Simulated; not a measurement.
# CH5AlF2: reaction (ligand exchange), part 2 of 4

Aim: the minimum-energy path and barrier of the reaction (ligand exchange). The ends are relaxed first, then joined by a nudged elastic band. Meant to form: Al1–H8, H9–F2; to break: Al1–F2, H9–H8. The start is a guess near the saddle point, from which both ends are pulled out.

RKS PBE/6-31G*. Earlier steps stand in the parts before.

## 4. A restrained relaxation towards end B

Springs on the bonds that form and break draw the guess towards this end; the thresholds are loose.

Contents of input.yaml:

```yaml
crystal:
  periodic: [false, false, false]
  atoms:
    - { symbol: Al, position_ang: [0.0, 0.0, 0.0] }
    - { symbol: F, position_ang: [0.0, 0.0, 2.04] }
    - { symbol: F, position_ang: [1.4635, 0.0, -0.845] }
    - { symbol: C, position_ang: [-1.706, 0.0, -0.985] }
    - { symbol: H, position_ang: [-2.2662, -0.9305, -0.7558] }
    - { symbol: H, position_ang: [-2.3102, 0.8797, -0.6796] }
    - { symbol: H, position_ang: [-1.5043, 0.0508, -2.0753] }
    - { symbol: H, position_ang: [0.0777, -1.7634, 0.5865] }
    - { symbol: H, position_ang: [0.0582, -1.3201, 1.5347] }
basis:
  gaussian: { orbitals: "6-31G*" }
hamiltonian:
  xc: pbe
relax:
  f_tol: 0.15
  max_steps: 25
  restrain:
    - { distance: [0, 7], at: 1.56, k: 30.0 }
    - { distance: [8, 1], at: 0.92, k: 30.0 }
    - { distance: [0, 1], at: 2.89, k: 30.0 }
    - { distance: [8, 7], at: 1.86, k: 30.0 }
```

Command:

```sh
> dft run input.yaml --threads 1 --pin off --max-ram 2048MiB --backend cpu --events-out ev --progress --plain --runs-dir out
```

What it wrote:

```text
Warning: RAYON_NUM_THREADS=1 ignored (pool sized by the plan → 1); use --threads N
The last accepted step is kept in <dir> (removed where the run ends without a failure and the disk answers)
Engine: dft, aarch64-unknown-linux-gnu
Functional definition: PBE
  parameter kappa = 0.804
  parameter beta = 0.06672455060314922
  exchange = pbe_x(kappa = kappa, mu = beta*pi^2/3)
  correlation = pbe_c(beta = beta)
855 factors; their error is unknown
mean field evaluation 1: about -13130.4480 eV, gradient 6.8e1 eV
mean field evaluation 2: about -13105.4392 eV, gradient 1.3e2 eV
mean field evaluation 4: about -13139.5658 eV, gradient 9.6e0 eV
mean field evaluation 8: about -13139.7804 eV, gradient 1.1e-1 eV
mean field evaluation 16: about -13139.7393 eV, gradient 6.5e-5 eV
mean field -13139.73932192 eV, -482.8765136454 hartree, gradient 6.5e-5 eV, S^2 0.000000; 0 other end points of the search recorded, 0 dependent functions left out
the calculation of the forces begins
reference -13139.73936927 eV, -482.8765153855 hartree; 21, 21 occupied and 53, 53 virtual orbitals, 855 factors
relax step   1: F+E_penalty+E_count = -13139.73932192 eV  Δ(F+E_penalty+E_count) = +0.000e0 eV  max|allowed force component| = 2.253e0 eV/Å  E_restraint = 25.77565770 eV  max|allowed force component, restraints' pulls added| = 2.526e1 eV/Å  Δτ_max = 0.0000 Å  (25 SCF iters, accepted)
  distance Al 0 - H 7 = 1.8600 Å
  distance H 8 - F 1 = 1.4147 Å
  distance Al 0 - F 1 = 2.0400 Å
  distance H 8 - H 7 = 1.0469 Å
these checks for a lower state are left out or cut short: starts, cluster_reference, orbital_swaps, neighbouring_geometries, increment
855 factors; their error is unknown
mean field -13139.15076643 eV, -482.8548846300 hartree, gradient 2.2e-5 eV, S^2 0.000000; 0 other end points of the search recorded, 0 dependent functions left out
the calculation of the forces begins
reference -13139.15081345 eV, -482.8548863579 hartree; 21, 21 occupied and 53, 53 virtual orbitals, 855 factors
relax step   2: F+E_penalty+E_count = -13139.15076643 eV  Δ(F+E_penalty+E_count) = +5.886e-1 eV  max|allowed force component| = 2.193e0 eV/Å  E_restraint = 11.60524863 eV  max|allowed force component, restraints' pulls added| = 1.670e1 eV/Å  Δτ_max = 0.1950 Å  (34 SCF iters, accepted)
  distance Al 0 - H 7 = 1.7707 Å
  distance H 8 - F 1 = 1.2228 Å
  distance Al 0 - F 1 = 2.2667 Å
  distance H 8 - H 7 = 1.3609 Å
these checks for a lower state are left out or cut short: starts, cluster_reference, orbital_swaps, neighbouring_geometries, increment
855 factors; their error is unknown
mean field evaluation 32: about -13139.2543 eV, gradient 1.4e-5 eV
mean field -13139.25426025 eV, -482.8586879578 hartree, gradient 1.4e-5 eV, S^2 0.000000; 0 other end points of the search recorded, 0 dependent functions left out
the calculation of the forces begins
reference -13139.25430695 eV, -482.8586896739 hartree; 21, 21 occupied and 53, 53 virtual orbitals, 855 factors
relax step   3: F+E_penalty+E_count = -13139.25426025 eV  Δ(F+E_penalty+E_count) = -1.035e-1 eV  max|allowed force component| = 2.100e0 eV/Å  E_restraint = 3.05233315 eV  max|allowed force component, restraints' pulls added| = 8.276e0 eV/Å  Δτ_max = 0.1949 Å  (32 SCF iters, accepted)
  distance Al 0 - H 7 = 1.6763 Å
  distance H 8 - F 1 = 1.0229 Å
  distance Al 0 - F 1 = 2.5262 Å
  distance H 8 - H 7 = 1.6431 Å
these checks for a lower state are left out or cut short: starts, cluster_reference, orbital_swaps, neighbouring_geometries, increment
855 factors; their error is unknown
mean field -13139.29506792 eV, -482.8601876120 hartree, gradient 1.4e-5 eV, S^2 0.000000; 0 other end points of the search recorded, 0 dependent functions left out
the calculation of the forces begins
reference -13139.29511472 eV, -482.8601893318 hartree; 21, 21 occupied and 53, 53 virtual orbitals, 855 factors
relax step   4: F+E_penalty+E_count = -13139.29506792 eV  Δ(F+E_penalty+E_count) = -4.081e-2 eV  max|allowed force component| = 2.004e0 eV/Å  E_restraint = 0.15566366 eV  max|allowed force component, restraints' pulls added| = 3.365e0 eV/Å  Δτ_max = 0.1944 Å  (33 SCF iters, accepted)
  distance Al 0 - H 7 = 1.5820 Å
  distance H 8 - F 1 = 0.9191 Å
  distance Al 0 - F 1 = 2.7927 Å
  distance H 8 - H 7 = 1.8396 Å
these checks for a lower state are left out or cut short: starts, cluster_reference, orbital_swaps, neighbouring_geometries, increment
855 factors; their error is unknown
mean field -13139.52334025 eV, -482.8685764653 hartree, gradient 1.5e-5 eV, S^2 0.000000; 0 other end points of the search recorded, 0 dependent functions left out
the calculation of the forces begins
reference -13139.52338639 eV, -482.8685781611 hartree; 21, 21 occupied and 53, 53 virtual orbitals, 855 factors
relax step   5: F+E_penalty+E_count = -13139.52334025 eV  Δ(F+E_penalty+E_count) = -2.283e-1 eV  max|allowed force component| = 9.571e-1 eV/Å  E_restraint = 0.05942442 eV  max|allowed force component, restraints' pulls added| = 1.600e0 eV/Å  Δτ_max = 0.1986 Å  (31 SCF iters, accepted)
  distance Al 0 - H 7 = 1.6043 Å
  distance H 8 - F 1 = 0.9626 Å
  distance Al 0 - F 1 = 2.8773 Å
  distance H 8 - H 7 = 1.8653 Å
these checks for a lower state are left out or cut short: starts, cluster_reference, orbital_swaps, neighbouring_geometries, increment
855 factors; their error is unknown
mean field -13139.48184410 eV, -482.8670515101 hartree, gradient 1.4e-5 eV, S^2 0.000000; 0 other end points of the search recorded, 0 dependent functions left out
the calculation of the forces begins
reference -13139.48189049 eV, -482.8670532149 hartree; 21, 21 occupied and 53, 53 virtual orbitals, 855 factors
relax step   6: F+E_penalty+E_count = -13139.48184410 eV  Δ(F+E_penalty+E_count) = +4.150e-2 eV  max|allowed force component| = 1.621e0 eV/Å  E_restraint = 0.11709329 eV  max|allowed force component, restraints' pulls added| = 3.623e0 eV/Å  Δτ_max = 0.1998 Å  (33 SCF iters, rejected (line search))
  distance Al 0 - H 7 = 1.5806 Å
  distance H 8 - F 1 = 1.0055 Å
  distance Al 0 - F 1 = 2.8877 Å
  distance H 8 - H 7 = 1.8684 Å
these checks for a lower state are left out or cut short: starts, cluster_reference, orbital_swaps, neighbouring_geometries, increment
855 factors; their error is unknown
mean field evaluation 64: about -13139.5931 eV, gradient 9.6e-6 eV
mean field -13139.59310409 eV, -482.8711402390 hartree, gradient 9.6e-6 eV, S^2 0.000000; 0 other end points of the search recorded, 0 dependent functions left out
the calculation of the forces begins
reference -13139.59315025 eV, -482.8711419356 hartree; 21, 21 occupied and 53, 53 virtual orbitals, 855 factors
relax step   7: F+E_penalty+E_count = -13139.59310409 eV  Δ(F+E_penalty+E_count) = -6.976e-2 eV  max|allowed force component| = 3.873e-1 eV/Å  E_restraint = 0.02281927 eV  max|allowed force component, restraints' pulls added| = 3.723e-1 eV/Å  Δτ_max = 0.0999 Å  (27 SCF iters, accepted)
  distance Al 0 - H 7 = 1.5843 Å
  distance H 8 - F 1 = 0.9464 Å
  distance Al 0 - F 1 = 2.8751 Å
  distance H 8 - H 7 = 1.8627 Å
these checks for a lower state are left out or cut short: starts, cluster_reference, orbital_swaps, neighbouring_geometries, increment
855 factors; their error is unknown
mean field -13139.61165373 eV, -482.8718219260 hartree, gradient 2.3e-5 eV, S^2 0.000000; 0 other end points of the search recorded, 0 dependent functions left out
the calculation of the forces begins
reference -13139.61169982 eV, -482.8718236196 hartree; 21, 21 occupied and 53, 53 virtual orbitals, 855 factors
relax step   8: F+E_penalty+E_count = -13139.61165373 eV  Δ(F+E_penalty+E_count) = -1.855e-2 eV  max|allowed force component| = 5.466e-1 eV/Å  E_restraint = 0.01648551 eV  max|allowed force component, restraints' pulls added| = 2.323e-1 eV/Å  Δτ_max = 0.0999 Å  (26 SCF iters, accepted)
  distance Al 0 - H 7 = 1.5790 Å
  distance H 8 - F 1 = 0.9422 Å
  distance Al 0 - F 1 = 2.8746 Å
  distance H 8 - H 7 = 1.8620 Å
these checks for a lower state are left out or cut short: starts, cluster_reference, orbital_swaps, neighbouring_geometries, increment
855 factors; their error is unknown
mean field -13139.61392763 eV, -482.8719054901 hartree, gradient 1.4e-5 eV, S^2 0.000000; 0 other end points of the search recorded, 0 dependent functions left out
the calculation of the forces begins
reference -13139.61397371 eV, -482.8719071834 hartree; 21, 21 occupied and 53, 53 virtual orbitals, 855 factors
relax step   9: F+E_penalty+E_count = -13139.61392763 eV  Δ(F+E_penalty+E_count) = -2.274e-3 eV  max|allowed force component| = 5.805e-1 eV/Å  E_restraint = 0.01566228 eV  max|allowed force component, restraints' pulls added| = 8.158e-2 eV/Å  Δτ_max = 0.0302 Å  (26 SCF iters, accepted)
  distance Al 0 - H 7 = 1.5789 Å
  distance H 8 - F 1 = 0.9414 Å
  distance Al 0 - F 1 = 2.8750 Å
  distance H 8 - H 7 = 1.8621 Å
855 factors; their error is unknown
mean field evaluation 96: about -13139.6139 eV, gradient 4.0e-5 eV
mean field -13139.61392763 eV, -482.8719054901 hartree, gradient 1.4e-5 eV, S^2 0.000000; 1 other end points of the search recorded, 0 dependent functions left out
the calculation of the forces begins
reference -13139.61397371 eV, -482.8719071834 hartree; 21, 21 occupied and 53, 53 virtual orbitals, 855 factors
Total energy: -13139.61397371 eV, -482.8719071834 hartree
Atom 0 at     0.017056    -0.557683    -0.424316 Å, force    -0.181403     0.526165     0.108625 eV/Å
Atom 1 at    -0.038275    -0.149551     2.421037 Å, force    -0.134437     0.545248    -0.246354 eV/Å
Atom 2 at     1.406768     0.251217    -0.888506 Å, force     0.003663    -0.003888     0.008691 eV/Å
Atom 3 at    -1.736215    -0.025397    -1.118087 Å, force     0.079303    -0.043359     0.032991 eV/Å
Atom 4 at    -2.489769    -0.812639    -0.935786 Å, force     0.019287     0.040376    -0.020283 eV/Å
Atom 5 at    -2.089496     0.899894    -0.628182 Å, force    -0.000003    -0.009723    -0.023944 eV/Å
Atom 6 at    -1.691868     0.172186    -2.204080 Å, force    -0.035496     0.001360     0.029283 eV/Å
Atom 7 at     0.270979    -1.838195     0.463785 Å, force     0.112784    -0.475654     0.257407 eV/Å
Atom 8 at     0.163519    -1.023331     2.134636 Å, force     0.136303    -0.580525    -0.146417 eV/Å
Dipole moment:    -0.297036    -0.315057    -0.061857 e Å
```

It took 23 s on 1 thread of Arm Neoverse V1, shared host; peak memory 0.14 GiB.

Relaxation path:

```csv
step,energy from step 1 (eV),largest force component (eV/Å)
1,0.0000,2.2532
2,0.5886,2.1930
3,0.4851,2.0996
4,0.4443,2.0036
5,0.2160,0.9571
6x,0.2575,1.6213
7,0.1462,0.3873
8,0.1277,0.5466
9,0.1254,0.5805
```

Step 1 is the start. 1 step was tried and not accepted (6; marked x where the table lists them). Energies and forces in the table leave out the springs, which the log lists apart; the run stops on the force with the springs' pull added.

After: Bond lengths: Al1–F3 1.674 Å, Al1–C4 1.959 Å, C4–H5 1.105 Å, C4–H6 1.105 Å, C4–H7 1.105 Å, Al1–H8 1.579 Å, F2–H9 0.941 Å. Angles: F3–Al1–C4 120.9°, F3–Al1–H8 114.5°, C4–Al1–H8 124.3°, Al1–C4–H5 111.0°, Al1–C4–H6 110.9°, Al1–C4–H7 111.1°, H5–C4–H6 107.8°, H5–C4–H7 108.5°, H6–C4–H7 107.4°.

Pairs that crossed the distance rule for bonds on the way: came closer Al1–H8, F2–H9; moved apart Al1–F2.

## 5. Relaxing end B

It starts where the restrained run ended.

Contents of input.yaml:

```yaml
crystal:
  periodic: [false, false, false]
  atoms:
    - { symbol: Al, position_ang: [0.017056, -0.557683, -0.424316] }
    - { symbol: F, position_ang: [-0.038275, -0.149551, 2.421037] }
    - { symbol: F, position_ang: [1.406768, 0.251217, -0.888506] }
    - { symbol: C, position_ang: [-1.736215, -0.025397, -1.118087] }
    - { symbol: H, position_ang: [-2.489769, -0.812639, -0.935786] }
    - { symbol: H, position_ang: [-2.089496, 0.899894, -0.628182] }
    - { symbol: H, position_ang: [-1.691868, 0.172186, -2.20408] }
    - { symbol: H, position_ang: [0.270979, -1.838195, 0.463785] }
    - { symbol: H, position_ang: [0.163519, -1.023331, 2.134636] }
basis:
  gaussian: { orbitals: "6-31G*" }
hamiltonian:
  xc: pbe
relax:
  f_tol: 0.03
  max_steps: 50
```

Command:

```sh
> dft run input.yaml --threads 1 --pin off --max-ram 2048MiB --backend cpu --events-out ev --progress --plain --runs-dir out
```

What it wrote, cut to the lines that bear on the results:

```text
Warning: RAYON_NUM_THREADS=1 ignored (pool sized by the plan → 1); use --threads N
[...]
Functional definition: PBE
[...]
855 factors; their error is unknown
[...]
mean field -13139.61394488 eV, -482.8719061241 hartree, gradient 4.3e-5 eV, S^2 0.000000; 0 other end points of the search recorded, 0 dependent functions left out
[...]
reference -13139.61399109 eV, -482.8719078223 hartree; 21, 21 occupied and 53, 53 virtual orbitals, 855 factors
[...]
relax step  25: F+E_penalty+E_count = -13141.41827281 eV  Δ(F+E_penalty+E_count) = -3.547e-4 eV  max|allowed force component| = 5.180e-2 eV/Å  Δτ_max = 0.0252 Å  (28 SCF iters, accepted)
relax step  26: F+E_penalty+E_count = -13141.41874658 eV  Δ(F+E_penalty+E_count) = -4.738e-4 eV  max|allowed force component| = 5.739e-3 eV/Å  Δτ_max = 0.0327 Å  (26 SCF iters, accepted)
relax step  27: F+E_penalty+E_count = -13141.41610121 eV  Δ(F+E_penalty+E_count) = +2.645e-3 eV  max|allowed force component| = 2.658e-1 eV/Å  Δτ_max = 0.1330 Å  (26 SCF iters, rejected (line search))
```

## 6. The output, continued: end point B relaxed

The log, continued:

```text
relax step  28: F+E_penalty+E_count = -13141.41909102 eV  Δ(F+E_penalty+E_count) = -3.444e-4 eV  max|allowed force component| = 3.599e-2 eV/Å  Δτ_max = 0.0496 Å  (25 SCF iters, accepted)
relax step  29: F+E_penalty+E_count = -13141.41878507 eV  Δ(F+E_penalty+E_count) = +3.060e-4 eV  max|allowed force component| = 1.374e-1 eV/Å  Δτ_max = 0.0731 Å  (27 SCF iters, rejected (line search))
[...]
these checks for a lower state are left out or cut short: starts, cluster_reference, orbital_swaps, neighbouring_geometries, increment
855 factors; their error is unknown
mean field evaluation 224: about -13141.4195 eV, gradient 1.4e-5 eV
mean field -13141.41946241 eV, -482.9382576695 hartree, gradient 1.4e-5 eV, S^2 0.000000; 0 other end points of the search recorded, 0 dependent functions left out
the calculation of the forces begins
reference -13141.41950945 eV, -482.9382593982 hartree; 21, 21 occupied and 53, 53 virtual orbitals, 855 factors
relax step  30: F+E_penalty+E_count = -13141.41946241 eV  Δ(F+E_penalty+E_count) = -3.714e-4 eV  max|allowed force component| = 1.843e-2 eV/Å  Δτ_max = 0.0284 Å  (26 SCF iters, accepted)
these checks for a lower state are left out or cut short: starts, cluster_reference, orbital_swaps, neighbouring_geometries, increment
855 factors; their error is unknown
mean field -13141.41967393 eV, -482.9382654426 hartree, gradient 1.3e-5 eV, S^2 0.000000; 0 other end points of the search recorded, 0 dependent functions left out
the calculation of the forces begins
reference -13141.41972101 eV, -482.9382671729 hartree; 21, 21 occupied and 53, 53 virtual orbitals, 855 factors
relax step  31: F+E_penalty+E_count = -13141.41967393 eV  Δ(F+E_penalty+E_count) = -2.115e-4 eV  max|allowed force component| = 5.639e-2 eV/Å  Δτ_max = 0.0364 Å  (26 SCF iters, accepted)
these checks for a lower state are left out or cut short: starts, cluster_reference, orbital_swaps, neighbouring_geometries, increment
855 factors; their error is unknown
mean field -13141.41982944 eV, -482.9382711577 hartree, gradient 1.3e-5 eV, S^2 0.000000; 0 other end points of the search recorded, 0 dependent functions left out
the calculation of the forces begins
reference -13141.41987654 eV, -482.9382728886 hartree; 21, 21 occupied and 53, 53 virtual orbitals, 855 factors
relax step  32: F+E_penalty+E_count = -13141.41982944 eV  Δ(F+E_penalty+E_count) = -1.555e-4 eV  max|allowed force component| = 5.603e-2 eV/Å  Δτ_max = 0.0173 Å  (27 SCF iters, accepted)
these checks for a lower state are left out or cut short: starts, cluster_reference, orbital_swaps, neighbouring_geometries, increment
855 factors; their error is unknown
mean field -13141.42013051 eV, -482.9382822217 hartree, gradient 1.3e-5 eV, S^2 0.000000; 0 other end points of the search recorded, 0 dependent functions left out
the calculation of the forces begins
reference -13141.42017767 eV, -482.9382839548 hartree; 21, 21 occupied and 53, 53 virtual orbitals, 855 factors
relax step  33: F+E_penalty+E_count = -13141.42013051 eV  Δ(F+E_penalty+E_count) = -3.011e-4 eV  max|allowed force component| = 7.817e-2 eV/Å  Δτ_max = 0.0601 Å  (26 SCF iters, accepted)
these checks for a lower state are left out or cut short: starts, cluster_reference, orbital_swaps, neighbouring_geometries, increment
855 factors; their error is unknown
mean field -13141.42022364 eV, -482.9382856441 hartree, gradient 1.3e-5 eV, S^2 0.000000; 0 other end points of the search recorded, 0 dependent functions left out
the calculation of the forces begins
reference -13141.42027086 eV, -482.9382873794 hartree; 21, 21 occupied and 53, 53 virtual orbitals, 855 factors
relax step  34: F+E_penalty+E_count = -13141.42022364 eV  Δ(F+E_penalty+E_count) = -9.313e-5 eV  max|allowed force component| = 6.872e-2 eV/Å  Δτ_max = 0.0226 Å  (27 SCF iters, accepted)
these checks for a lower state are left out or cut short: starts, cluster_reference, orbital_swaps, neighbouring_geometries, increment
855 factors; their error is unknown
mean field evaluation 256: about -13141.4206 eV, gradient 3.1e-5 eV
mean field -13141.42057268 eV, -482.9382984712 hartree, gradient 1.3e-5 eV, S^2 0.000000; 0 other end points of the search recorded, 0 dependent functions left out
the calculation of the forces begins
reference -13141.42061987 eV, -482.9383002055 hartree; 21, 21 occupied and 53, 53 virtual orbitals, 855 factors
relax step  35: F+E_penalty+E_count = -13141.42057268 eV  Δ(F+E_penalty+E_count) = -3.490e-4 eV  max|allowed force component| = 4.353e-2 eV/Å  Δτ_max = 0.0130 Å  (27 SCF iters, accepted)
these checks for a lower state are left out or cut short: starts, cluster_reference, orbital_swaps, neighbouring_geometries, increment
855 factors; their error is unknown
mean field -13141.42084765 eV, -482.9383085763 hartree, gradient 1.3e-5 eV, S^2 0.000000; 0 other end points of the search recorded, 0 dependent functions left out
the calculation of the forces begins
reference -13141.42089483 eV, -482.9383103099 hartree; 21, 21 occupied and 53, 53 virtual orbitals, 855 factors
relax step  36: F+E_penalty+E_count = -13141.42084765 eV  Δ(F+E_penalty+E_count) = -2.750e-4 eV  max|allowed force component| = 1.092e-2 eV/Å  Δτ_max = 0.0214 Å  (27 SCF iters, accepted)
855 factors; their error is unknown
mean field -13141.42084765 eV, -482.9383085763 hartree, gradient 1.2e-5 eV, S^2 0.000000; 1 other end points of the search recorded, 0 dependent functions left out
the calculation of the forces begins
reference -13141.42089483 eV, -482.9383103099 hartree; 21, 21 occupied and 53, 53 virtual orbitals, 855 factors
Total energy: -13141.42089483 eV, -482.9383103099 hartree
Atom 0 at    -0.072537     0.282136     0.144093 Å, force    -0.001284     0.000872    -0.009666 eV/Å
Atom 1 at    -0.104182     0.449778     1.806405 Å, force     0.000947     0.000115     0.005865 eV/Å
Atom 2 at     1.422367     0.472566    -0.572370 Å, force    -0.001775     0.000217     0.001492 eV/Å
Atom 3 at    -1.695343     0.034798    -0.902944 Å, force     0.010924    -0.004309     0.003580 eV/Å
Atom 4 at    -2.430070    -0.579265    -0.355703 Å, force    -0.006960     0.003916    -0.003271 eV/Å
Atom 5 at    -2.170865     1.007658    -1.118410 Å, force    -0.003129     0.000423     0.001032 eV/Å
Atom 6 at    -1.482731    -0.451103    -1.869834 Å, force     0.001207    -0.001927     0.003006 eV/Å
Atom 7 at     0.205186    -2.304036     0.501904 Å, force    -0.000648    -0.000913    -0.002915 eV/Å
Atom 8 at     0.140873    -1.996032     1.187359 Å, force     0.000718     0.001606     0.000877 eV/Å
Dipole moment:    -0.356067    -0.183238    -0.204071 e Å
```

Wall time 82 s (1 thread of Arm Neoverse V1, shared host); peak memory 0.14 GiB.

Relaxation path, one in 2:

```csv
step,energy from step 1 (eV),largest force component (eV/Å)
1,0.0000,0.5806
3,-0.2808,1.0277
5,-0.4225,0.1581
7,-0.4419,0.2335
9,-0.5947,1.1037
11,-1.4306,2.1585
13,-1.7429,0.4264
15,-1.7813,0.2651
17,-1.7979,0.2758
19x,-1.8009,0.2896
21,-1.8038,0.0122
23,-1.8040,0.0746
25,-1.8043,0.0518
27x,-1.8022,0.2658
29x,-1.8048,0.1374
31,-1.8057,0.0564
33,-1.8062,0.0782
35,-1.8066,0.0435
36,-1.8069,0.0109
```

Step 1 is the start. 5 steps were tried and not accepted (14, 19, 24, 27, 29; marked x where the table lists them).

After: Bond lengths: Al1–F2 1.671 Å, Al1–F3 1.669 Å, Al1–C4 1.947 Å, C4–H5 1.103 Å, C4–H6 1.104 Å, C4–H7 1.103 Å. Angles: F2–Al1–F3 115.6°, F2–Al1–C4 122.1°, F3–Al1–C4 122.0°, Al1–C4–H5 111.0°, Al1–C4–H6 110.6°, Al1–C4–H7 111.5°, H5–C4–H6 107.5°, H5–C4–H7 108.6°, H6–C4–H7 107.5°.

Pairs that crossed the distance rule for bonds on the way: came closer Al1–F2, H8–H9; moved apart Al1–H8, F2–H9.

(Continued in part 3 of 4.)
